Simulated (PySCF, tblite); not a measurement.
# C6H8BBrF2: geometry, infrared bands and NMR shifts

Wanted: the infrared bands and NMR shifts of C6H8BBrF2 (`C=C1[C@@H](Br)[C@@H]1CCB(F)F`), by calculation.

Programs: tblite 0.8.0 and PySCF 2.14.0, with density-fitted response routines of our own. Each step states its level of theory. These are calculated values for one molecule in the gas phase, unless marked as measured. Atoms are numbered from 0 throughout.

## 1. The molecule as given

18 atoms, charge 0, multiplicity 1; geometry from: force field or distance geometry start.

Bonds of the start (Å): C0–C1 1.35, C1–C2 1.48, C2–Br3 1.92, C2–C4 1.51, C4–C5 1.53, C5–C6 1.51, C6–B7 1.61, B7–F8 1.46, B7–F9 1.45, C4–C1 1.48, C0–H10 1.08, C0–H11 1.11, C2–H12 1.10, C4–H13 1.09, C5–H14 1.13, C5–H15 1.09, C6–H16 1.12, C6–H17 1.11.

## 2. Relaxing the molecule with GFN2-xTB

Job settings and geometry (Å):

```
{"job": {"kind": "relax", "xc": "GFN2-xTB", "basis": "xTB"}, "charge": 0, "multiplicity": 1}
C     -2.391800    -0.835300     1.484000
C     -1.681100    -0.064100     0.638300
C     -1.637500     0.910700    -0.477200
Br    -2.237600     2.674200    -0.001900
C     -0.366900     0.420200     0.166600
C      0.423700    -0.655000    -0.588800
C      1.738700    -0.089300    -1.054900
B      2.654900     0.437000     0.164900
F      2.293700    -0.111900     1.473200
F      4.079200     0.418600    -0.131400
H     -1.922000    -1.462100     2.232800
H     -3.503000    -0.838200     1.426600
H     -1.866500     0.543300    -1.485500
H      0.203000     1.192100     0.689400
H      0.570900    -1.468900     0.174600
H     -0.174700    -1.104100    -1.375900
H      2.310100    -0.789000    -1.714900
H      1.498100     0.828200    -1.631200
```

Started as:

```sh
OMP_NUM_THREADS=1 python probes_run.py task.json out
```

The driver reads the jobs from task.json and runs them one after another.

Log:

```text
step      E/eV     max force
  0    -862.37655    4.689
  1    -863.07889    3.043
  2    -863.28950    4.535
  3    -863.59102    1.060
  4    -863.64674    0.471
  5    -863.68934    0.544
  6    -863.70330    0.448
  7    -863.73380    0.412
  8    -863.74987    0.384
  9    -863.76327    0.225
 10    -863.77052    0.160
 11    -863.77552    0.125
 12    -863.77916    0.139
 13    -863.78277    0.125
 14    -863.78612    0.130
 15    -863.78909    0.145
 16    -863.79149    0.115
 17    -863.79351    0.117
 18    -863.79543    0.113
 19    -863.79743    0.116
 20    -863.79960    0.133
 21    -863.80171    0.115
 22    -863.80347    0.110
 23    -863.80486    0.105
 24    -863.80608    0.078
 25    -863.80720    0.099
 26    -863.80818    0.111
 27    -863.80899    0.078
 28    -863.80966    0.065
 29    -863.81025    0.062
 30    -863.81080    0.063
 31    -863.81136    0.057
 32    -863.81196    0.054
 33    -863.81258    0.059
 34    -863.81319    0.059
 35    -863.81378    0.066
 36    -863.81445    0.064
 37    -863.81525    0.082
 38    -863.81617    0.073
 39    -863.81716    0.078
 40    -863.81815    0.094
 41    -863.81912    0.090
 42    -863.82005    0.083
 43    -863.82086    0.069
 44    -863.82152    0.077
 45    -863.82215    0.060
 46    -863.82275    0.077
 47    -863.82325    0.076
 48    -863.82364    0.052
 49    -863.82400    0.053
 50    -863.82445    0.063
 51    -863.82505    0.086
 52    -863.82583    0.095
 53    -863.82673    0.071
 54    -863.82761    0.061
 55    -863.82832    0.058
 56    -863.82887    0.049
 57    -863.82941    0.067
 58    -863.83005    0.062
 59    -863.83078    0.093
 60    -863.83146    0.062
 61    -863.83203    0.041
 62    -863.83238    0.043
 63    -863.83292    0.069
 64    -863.83376    0.085
 65    -863.83484    0.091
 66    -863.83611    0.084
 67    -863.83767    0.107
 68    -863.83964    0.125
 69    -863.84174    0.111
 70    -863.84297    0.115
 71    -863.84255    0.217
 72    -863.84419    0.053
 73    -863.84458    0.052
 74    -863.84560    0.071
 75    -863.84611    0.063
 76    -863.84669    0.060
 77    -863.84719    0.054
 78    -863.84783    0.054
 79    -863.84851    0.047
 80    -863.84901    0.102
 81    -863.84934    0.073
 82    -863.84989    0.058
 83    -863.85074    0.044
 84    -863.85140    0.046
 85    -863.85208    0.060
 86    -863.85264    0.060
 87    -863.85304    0.044
 88    -863.85347    0.035
 89    -863.85369    0.047
 90    -863.85399    0.057
 91    -863.85427    0.057
 92    -863.85447    0.035
 93    -863.85458    0.021
 94    -863.85468    0.023
 95    -863.85479    0.024
 96    -863.85491    0.023
 97    -863.85502    0.020
 98    -863.85510    0.019
 99    -863.85516    0.017
100    -863.85520    0.015
101    -863.85524    0.012
102    -863.85528    0.013
103    -863.85533    0.014
104    -863.85538    0.016
105    -863.85544    0.020
106    -863.85551    0.024
107    -863.85560    0.024
108    -863.85569    0.016
109    -863.85575    0.014
110    -863.85578    0.016
111    -863.85581    0.016
112    -863.85584    0.015
113    -863.85589    0.015
114    -863.85595    0.018
115    -863.85600    0.018
116    -863.85607    0.025
117    -863.85619    0.031
118    -863.85635    0.034
119    -863.85655    0.033
120    -863.85674    0.030
121    -863.85691    0.031
122    -863.85706    0.029
123    -863.85719    0.024
124    -863.85728    0.023
125    -863.85734    0.018
126    -863.85738    0.017
127    -863.85741    0.024
128    -863.85745    0.009
```

Along the way: (not every step is listed)

| step | energy from step 0 (eV) | largest force (eV/Å) |
| --- | --- | --- |
| 0 | 0.0000 | 4.6885 |
| 1 | -0.7023 | 3.0433 |
| 2 | -0.9130 | 4.5353 |
| 3 | -1.2145 | 1.0603 |
| 4 | -1.2702 | 0.4715 |
| 5 | -1.3128 | 0.5436 |
| 6 | -1.3268 | 0.4476 |
| 7 | -1.3573 | 0.4121 |
| 8 | -1.3733 | 0.3841 |
| 19 | -1.4209 | 0.1160 |
| 30 | -1.4343 | 0.0632 |
| 41 | -1.4426 | 0.0901 |
| 52 | -1.4493 | 0.0951 |
| 63 | -1.4564 | 0.0691 |
| 74 | -1.4691 | 0.0714 |
| 85 | -1.4755 | 0.0604 |
| 96 | -1.4784 | 0.0234 |
| 107 | -1.4791 | 0.0238 |
| 118 | -1.4798 | 0.0341 |
| 123 | -1.4806 | 0.0241 |
| 124 | -1.4807 | 0.0234 |
| 125 | -1.4808 | 0.0181 |
| 126 | -1.4808 | 0.0169 |
| 127 | -1.4809 | 0.0242 |
| 128 | -1.4809 | 0.0095 |

Close pairs (by a distance rule), those that changed most:

| bond | before (Å) | after (Å) | change (Å) |
| --- | --- | --- | --- |
| B7–F8 | 1.464 | 1.317 | -0.147 |
| B7–F9 | 1.455 | 1.316 | -0.139 |
| C0–C1 | 1.347 | 1.308 | -0.039 |
| C0–H11 | 1.113 | 1.078 | -0.035 |
| C5–H14 | 1.126 | 1.092 | -0.034 |
| C6–B7 | 1.614 | 1.581 | -0.033 |
| C5–C6 | 1.505 | 1.536 | +0.031 |
| C6–H16 | 1.119 | 1.094 | -0.025 |

The next job starts from the end point, and lists it.

## 3. Harmonic vibrations with GFN2-xTB

Job settings and geometry (Å):

```
{"job": {"kind": "ir", "xc": "GFN2-xTB", "basis": "xTB"}, "charge": 0, "multiplicity": 1}
C     -2.736690    -0.763218     1.273762
C     -1.777824    -0.125822     0.653490
C     -1.408927     0.920336    -0.298380
Br    -1.646804     2.787969     0.171129
C     -0.347156     0.106284     0.414530
C      0.499797    -0.867030    -0.377694
C      1.664390    -0.147151    -1.074653
B      2.734477     0.484060    -0.096818
F      2.810221     0.195507     1.186418
F      3.659137     1.324337    -0.510958
H     -2.524715    -1.559869     1.967523
H     -3.773556    -0.512906     1.117686
H     -1.579272     0.781315    -1.357441
H      0.200938     0.610956     1.204009
H      0.892682    -1.624411     0.303196
H     -0.124277    -1.370416    -1.119265
H      2.178525    -0.858631    -1.728009
H      1.270293     0.625009    -1.740181
```

Log:

```text
mode    cm-1     km/mol
  1      24.7      0.57
  2      27.8      0.03
  3      60.1      0.18
  4     100.3      4.18
  5     127.5      0.33
  6     152.4      3.15
  7     216.8      1.73
  8     255.9      0.04
  9     288.8      5.17
 10     356.4      0.31
 11     396.3     23.41
 12     407.5     18.86
 13     479.8     10.52
 14     511.9      7.27
 15     596.7      0.72
 16     722.1      2.66
 17     740.2      6.10
 18     780.2    105.57
 19     822.4      1.60
 20     892.9     32.73
 21     920.0      7.46
 22     949.0      5.07
 23     974.3      6.61
 24    1016.4      2.00
 25    1043.1      3.16
 26    1085.0      7.45
 27    1106.0      3.73
 28    1122.5      6.03
 29    1165.8     13.92
 30    1170.7     23.18
 31    1213.0     11.31
 32    1235.7    226.93
 33    1279.9    339.42
 34    1303.2     25.78
 35    1326.5    189.15
 36    1350.0      6.85
 37    1419.2      0.53
 38    1449.8     12.73
 39    1481.3      3.60
 40    1875.7     11.25
 41    2951.6     18.72
 42    2973.3     18.28
 43    2983.1     17.55
 44    2990.9     32.70
 45    3026.1      9.62
 46    3042.7     12.43
 47    3089.0      8.10
 48    3110.6     20.22
```

The strongest bands and the atoms that carry them (share of the mass-weighted mode):

| cm⁻¹ | km/mol | atoms |
| --- | --- | --- |
| 396 | 23.4 | B7 53 %, H16 15 % |
| 780 | 105.6 | C6 26 %, H16 19 %, B7 17 % |
| 893 | 32.7 | H10 36 %, H11 31 %, C0 20 % |
| 1236 | 226.9 | B7 47 %, H17 16 %, F9 14 % |
| 1280 | 339.4 | B7 65 %, F8 18 % |
| 1303 | 25.8 | H14 34 %, C4 18 %, H13 13 % |
| 1326 | 189.2 | C6 26 %, H17 24 %, B7 23 % |
| 2991 | 32.7 | H14 74 %, H15 12 % |

## 4. NMR shieldings: PBE0/pcSseg-1

Same as in step 3 but for these lines:

```diff
@@ -1,2 +1,2 @@
-{"job": {"kind": "ir", "xc": "GFN2-xTB", "basis": "xTB"}, "charge": 0, "multiplicity": 1}
+{"job": {"kind": "nmr", "xc": "PBE0", "basis": "pcSseg-1"}, "charge": 0, "multiplicity": 1}
 C     -2.736690    -0.763218     1.273762
```

Method: GIAO PBE0/pcSseg-1 NMR shielding, non-relativistic, gas phase.

Log:

```text
coarse grid: 73968 points
cycle   1  E = -3030.9997590306  dE =  1.799e-01  |g| = 9.430e-01  |ddm| = 4.016e+00
cycle   2  E = -3030.9611639329  dE =  3.860e-02  |g| = 9.405e-01  |ddm| = 9.779e-01
cycle   3  E = -3031.0842058468  dE = -1.230e-01  |g| = 1.915e-01  |ddm| = 6.498e-01
cycle   4  E = -3031.0891430151  dE = -4.937e-03  |g| = 5.280e-02  |ddm| = 1.446e-01
cycle   5  E = -3031.0896376415  dE = -4.946e-04  |g| = 1.778e-02  |ddm| = 6.078e-02
cycle   6  E = -3031.0897154289  dE = -7.779e-05  |g| = 5.003e-03  |ddm| = 2.070e-02
cycle   7  E = -3031.0897214361  dE = -6.007e-06  |g| = 7.873e-04  |ddm| = 4.805e-03
final grid: 157720 points
cycle   8  E = -3031.0897015770  dE =  5.375e-10  |g| = 9.448e-04  |ddm| = 2.709e-03
cycle   9  E = -3031.0897014287  dE =  1.482e-07  |g| = 1.267e-03  |ddm| = 2.143e-03
cycle  10  E = -3031.0897017962  dE = -3.675e-07  |g| = 1.233e-04  |ddm| = 1.114e-03
cycle  11  E = -3031.0897017997  dE = -3.472e-09  |g| = 3.247e-05  |ddm| = 1.433e-04
cycle  12  E = -3031.0897017999  dE = -2.142e-10  |g| = 7.990e-06  |ddm| = 3.242e-05
converged SCF energy = -3031.0897017999

GIAO shielding tensors (ppm)
atom      isotropic    diamagn.    paramagn.     s11        s22        s33       span
  0 C       70.422     255.738    -185.316    -36.194     74.973    172.485    208.679
  1 C       40.934     266.018    -225.083    -55.919     -4.149    182.870    238.789
  2 C      151.593     248.909     -97.316    109.734    136.871    208.174     98.440
  3 Br    2119.488    3122.182   -1002.694   1580.093   1735.544   3042.828   1462.735
  4 C      153.521     245.144     -91.623    120.927    140.133    199.501     78.574
  5 C      156.881     246.516     -89.635    144.799    153.829    172.014     27.215
  6 C      172.362     253.122     -80.761    158.386    169.828    188.870     30.484
  7 B       71.324     191.719    -120.395     43.744     80.114     90.113     46.369
  8 F      242.166     470.599    -228.433     55.170    291.672    379.656    324.487
  9 F      233.448     463.576    -230.129     51.340    288.131    360.872    309.531
 10 H       25.616      31.653      -6.037     22.932     23.621     30.294      7.362
 11 H       25.503      28.418      -2.914     22.600     23.479     30.432      7.832
 12 H       28.770      31.310      -2.540     21.829     27.801     36.679     14.850
 13 H       29.957      31.194      -1.237     23.703     31.205     34.963     11.261
 14 H       29.503      31.543      -2.040     24.734     28.411     35.364     10.630
 15 H       30.930      31.705      -0.775     25.682     30.386     36.720     11.038
 16 H       30.409      28.390       2.019     25.282     27.953     37.991     12.709
 17 H       30.227      31.455      -1.228     25.395     30.691     34.596      9.201
```

Run time: 2 min. Hardware: 1 thread of Arm Neoverse N1, shared host; peak memory 1.1 GiB.

The references, computed at this level on geometries of the same kind, shield at (ppm): 1H TMS 31.72, 13C TMS 186.9, 19F CFCl3 170.9, 11B BF3·OEt2 100.1, 79Br HBr 2622. Their shielding less the atom's gives the shift. The references are single molecules in the gas phase, so shifts against H2O, NH3, PH3, H3PO4 or CFCl3 are not on the usual liquid scales and can be off by tens of ppm. Atoms listed in one row are averaged.

| atoms | environment | σ (ppm) | δ (ppm) | δ scaled to CDCl3 |
| --- | --- | --- | --- | --- |
| C1 | fully substituted alkene carbon | 40.9 | 146.0 | 140.6 |
| C0 | terminal =CH2 carbon | 70.4 | 116.5 | 111.8 |
| C2 | three-membered-ring carbon bearing a halogen | 151.6 | 35.3 | 17.7 |
| C4 | three-membered-ring carbon | 153.5 | 33.4 | 30.7 |
| C5 | sp3 CH2 | 156.9 | 30.0 | 27.4 |
| C6 | sp3 CH2 bonded to B | 172.4 | 14.6 | 12.3 |
| H11 | hydrogen on a terminal =CH2 carbon | 25.50 | 6.21 | 5.96 |
| H10 | hydrogen on a terminal =CH2 carbon | 25.62 | 6.10 | 5.86 |
| H12 | hydrogen on a three-membered-ring carbon bearing a halogen | 28.77 | 2.95 | 2.88 |
| H14 | hydrogen on an sp3 CH2 | 29.50 | 2.21 | 2.19 |
| H13 | hydrogen on a three-membered-ring carbon | 29.96 | 1.76 | 1.76 |
| H17 | hydrogen on an sp3 CH2 bonded to B | 30.23 | 1.49 | 1.51 |
| H16 | hydrogen on an sp3 CH2 bonded to B | 30.41 | 1.31 | 1.34 |
| H15 | hydrogen on an sp3 CH2 | 30.93 | 0.79 | 0.85 |
| Br3 | bromine bonded to C | 2119 | 503 | – |
| B7 | boron bonded to C, 2 F | 71.3 | 28.7 | – |
| F8, F9 | fluorine bonded to B | 237.8 | -66.9 | – |

The scaled column applies a straight-line fit of computed shieldings to shifts measured in CDCl3, with any fitted terms for Cl, Br or S neighbours, and one for carbons that bear F (root-mean-square error 0.16 ppm for H, 1.9 ppm for C).

Charges from the same density, by scheme (e):

| atoms | Mulliken | IAO | Hirshfeld | ESP fit |
| --- | --- | --- | --- | --- |
| C0 | -0.10 | -0.31 | -0.09 | -0.54 |
| C1 | -0.13 | 0.01 | -0.01 | 0.23 |
| C2 | -0.18 | -0.20 | -0.04 | -0.45 |
| Br3 | -0.11 | -0.05 | -0.06 | -0.05 |
| C4 | -0.19 | -0.14 | -0.04 | -0.13 |
| C5 | -0.14 | -0.24 | -0.06 | 0.01 |
| C6 | -0.48 | -0.46 | -0.14 | -0.38 |
| B7 | 0.76 | 0.73 | 0.32 | 0.74 |
| F8, F9 | -0.28 | -0.31 | -0.14 | -0.30 |

Mayer bond orders: C0–C1 2.09, C1–C2 0.86, C2–Br3 1.01, C2–C4 0.86, C4–C5 1.00, C5–C6 1.02, C6–B7 0.98, B7–F8 1.10, B7–F9 1.14, C4–C1 0.90.

Ring of atoms C1, C2, C4: NICS(0) -30.0, NICS(1) -7.8, NICS(1)zz -16.8 ppm (means of both faces).

In rings of three or four atoms NICS is ruled by the nearby σ bonds, so it says little on aromaticity.

The fields below are evaluated on a grid from the run's orbitals.

Frontier orbitals at PBE0/pcSseg-1, with the share of their density that lies nearest to each atom:

| orbital | energy (eV) | lies on |
| --- | --- | --- |
| HOMO | -7.56 | Br3 61 %; C1 11 %; C0, C2 about 8 % each |
| LUMO | -1.04 | Br3 24 %; C0, C1 about 18 % each; C2 13 % |

ELF in a plane through or near 5 of the atoms.

Ten even steps from ' ' (0.00) to '@' (1.00):
```
                                                        
                              ..::....                  
                          ..++******++==                
                        ..++%%%%%%%%%%##--              
                        ::**%%##--==%%%%++..            
                          --****::--####--              
          ::::..            ::**%%**--..                
        ::****--          ..****==**--                  
      ..==%%##==::++==    ==%%%%++%%##--  --##**        
        --++++--**@@%%::..++--::**::--##++@@@@@@**      
        ..::::--##@@##====%%::--@@::--%%==@@@@@@##      
              ::****--==++****++##++##==..##%%##::      
                      ##@@@@::  ....::##@@**::          
                    ..@@@@@@++      ::%%@@%%::          
                    ..@@@@@@==        ==##==            
                      ..::::                            
                                                        
                                                        
                                                        
                                                        
```
The map spans 13.1 Å across and 10.9 Å up, centred on the molecule. Atoms in the plane (x, y in Å): C0 (3.0, -0.6), C1 (1.9, 0.0), C4 (0.4, 0.0), H11 (4.0, -0.2), H14 (-0.6, -1.8).

log10 of the density (e/Å³) in the same plane.

Ten even steps from '0' (-4.0) to '9' (1.1):
```
0000000000000011111000000000
0000000000000233433210000000
0000000000002345555431000000
0000000000013466776542100000
0000000000023567887643100000
0000022211123567887643100000
0002345433333467776542100000
0013566655444567876543321000
0024578766655678887655542100
0013567777766798898777754200
0013456678777788898888864200
0001244566677777777897753200
0000123455577765556776542100
0000011233467754345665431000
0000000012355543223444310000
0000000001233321011222100000
0000000000011100000000000000
0000000000000000000000000000
0000000000000000000000000000
0000000000000000000000000000
```
The map spans 13.1 Å across and 10.9 Å up, centred on the molecule. Atoms in the plane (x, y in Å): C0 (3.0, -0.6), C1 (1.9, 0.0), C4 (0.4, 0.0), H11 (4.0, -0.2), H14 (-0.6, -1.8).

On the surface of density 0.002 e/bohr³ the electrostatic potential runs from -0.73 V near F9 to 1.53 V near B7.

## 5. Summary of results

```
                                                                 quantity                                               value
                                strongest single infrared mode (GFN2-xTB)                               1280 cm⁻¹, 339 km/mol
                                             zero-point energy (GFN2-xTB)                                       80.9 kcal/mol
                                   13C shifts against TMS (PBE0/pcSseg-1)            146.0, 116.5, 35.3, 33.4, 30.0, 14.6 ppm
                                    1H shifts against TMS (PBE0/pcSseg-1)  6.21, 6.10, 2.95, 2.21, 1.76, 1.49, 1.31, 0.79 ppm
                                  79Br shifts against HBr (PBE0/pcSseg-1)                                             503 ppm
                              11B shifts against BF3·OEt2 (PBE0/pcSseg-1)                                            28.7 ppm
19F shifts against CFCl3 (PBE0/pcSseg-1, means over atoms taken as alike)                                           -66.9 ppm
                                    surface potential, least and greatest                                  -0.73 V and 1.53 V
```

The optimisation took 128 steps and gained 1.481 eV; among the close pairs (by a distance rule), B7–F8 changed most, from 1.464 to 1.317 Å. No mode is imaginary among the 48: a minimum at this level. The strongest single mode, at 1280 cm⁻¹, moves mainly B7. GFN2-xTB is a fitted tight-binding method: band positions and strengths are rough. Its intensities can rank the bands wrongly. C2 stands next to heavy halogen, whose spin-orbit shielding this run leaves out, so the computed shift lies too far downfield, most of all for carbon beside Br or I. The most deshielded carbon is C1 (fully substituted alkene carbon), at 146.0 ppm: an sp2 carbon of a C=C bond. At PBE0/pcSseg-1: Shielding is most anisotropic at Br3 (span 1463 ppm, paramagnetic term -1003 ppm). By nearest atom (PBE0/pcSseg-1), the HOMO sits on Br3 61 %; C1 11 % and the LUMO on Br3 24 %; C0, C1 about 18 % each. Spin-orbit coupling is left out, which matters for shieldings and couplings at and beside the heavy atoms.
